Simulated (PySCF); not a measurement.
**[Cm(NH3)2]3+: other functionals and bases at one geometry**

One table from this session's results is given with a row withheld; the runs are named, their logs left out.

Program: PySCF 2.14.0. Level of theory: several levels, as the steps say, no spin–orbit coupling. These are calculated values, not measurements.

4 further runs of the same task are left out: 2 for a known fault of the program, 2 that didn't finish.

## Starting geometry

9 atoms, charge 3, spin multiplicity 8.

Bond lengths: Cm1–N2 2.399 Å, Cm1–N6 2.398 Å, N2–H3 1.040 Å, N2–H4 1.040 Å, N2–H5 1.040 Å, N6–H7 1.041 Å, N6–H8 1.039 Å, N6–H9 1.041 Å. Angles: N2–Cm1–N6 105.9°, Cm1–N2–H3 114.1°, Cm1–N2–H4 116.1°, Cm1–N2–H5 116.2°, H3–N2–H4 102.8°, H3–N2–H5 102.7°, H4–N2–H5 103.1°, Cm1–N6–H7 114.6°, Cm1–N6–H8 117.0°, Cm1–N6–H9 114.9°, H7–N6–H8 102.9°, H7–N6–H9 102.6°, H8–N6–H9 102.9°.

Geometry (Å):

```
Cm    1.1174    0.6969    0.0004
N    -0.0201   -0.1958    1.9149
H     0.3595    0.1338    2.8258
H    -1.0324    0.0297    1.9925
H    -0.0009   -1.2303    2.0190
N    -0.0166   -0.1966   -1.9140
H     0.6042   -0.6676   -2.6043
H    -0.7507   -0.9104   -1.7363
H    -0.5129    0.5075   -2.4979
```

Formal oxidation states: Cm +3. An earlier session relaxed this geometry at PBE0, Cm Stuttgart RSC 1997 with ECP60, N def2-SVP, H def2-SVP (octet, point group C1).

At PBE0 on the finer grid: E = -750.775564 Eh, HOMO -25.81 eV, LUMO -19.20 eV (over both spins), ⟨S²⟩ = 15.759, Mulliken charge on Cm1 +2.00 e, largest force component 0.016 eV/Å. 

Levels to run: TPSSh; HF; PBE0, TZVP; PBE0, x2c-SVP. Hardware: 4 threads of Intel Xeon 6975P-C (Granite Rapids), shared host.

Set-up of the first run:

File run.py (the lines that set the calculation):

```python
mol = gto.M(atom='''
Cm     1.11743     0.69691     0.00044
N     -0.02013    -0.19575     1.91487
H      0.35946     0.13378     2.82579
H     -1.03242     0.02970     1.99245
H     -0.00086    -1.23028     2.01904
N     -0.01664    -0.19661    -1.91403
H      0.60420    -0.66764    -2.60433
H     -0.75068    -0.91039    -1.73634
H     -0.51289     0.50751    -2.49789''',
    basis={'Cm': 'Stuttgart RSC 1997', 'N': 'def2-SVP', 'H': 'def2-SVP'},
    ecp={'Cm': 'Stuttgart RSC 1997'},
    charge=3, spin=7)
mf = dft.UKS(mol, xc='TPSSH')
mf.grids.atom_grid = (75, 302)  # f atoms: unpruned, at least (60, 302)
mf = mf.density_fit()  # fitting sets: Cm AutoAux, N def2-universal-JKFIT, H def2-universal-JKFIT
mf.conv_tol = 1e-08; mf.max_cycle = 55
mf.kernel(dm0)  # dm0: the density of the relaxed state
```

The run is started by

```console
$ OMP_NUM_THREADS=4 python run.py
```

Steps of the session up to this table: TPSSh; HF; PBE0, TZVP; PBE0, x2c-SVP.

One table of the session follows, with a row left open; its other results are not shown here.

| level | HOMO (eV) | gap (eV) | charge on Cm1 (e) | dipole (D) | largest force component (eV/Å) |
| --- | --- | --- | --- | --- | --- |
| PBE0 (relaxed here) | -25.81 | 6.61 | 2.00 | 5.36 | 0.02 |
| TPSSh | ? | ? | ? | ? | ? |
| HF | -29.32 | 14.33 | 2.20 | 4.56 | 1.11 |
| PBE0, TZVP | -25.73 | 6.57 | 2.11 | 5.38 | 0.31 |
| PBE0, x2c-SVP | -25.79 | 6.84 | 1.99 | 5.23 | 0.40 |

**Question.** Estimate the row for TPSSh.

As computed: HOMO (eV): -25.01; gap (eV): 4.52; charge on Cm1 (e): 1.97; dipole (D): 5.46; largest force component (eV/Å): 0.13. In the column «HOMO (eV)» it is the highest.

The dipole of a charged species depends on the origin, so these sizes hold for this origin alone.

In one basis the HOMO–LUMO gap runs from 4.52 eV (TPSSh) to 14.33 eV (HF). The largest leftover force, 1.11 eV/Å with HF, stands at a geometry relaxed at another level. Total energies of different levels can't be compared.

Cost: 6 timed runs behind this (inputs of 9 atoms) took 4.6 s to 5.5 min of wall time each (median 35 s), on 4 threads of Intel Xeon 6975P-C (Granite Rapids). The machines were shared, so the times are rough.
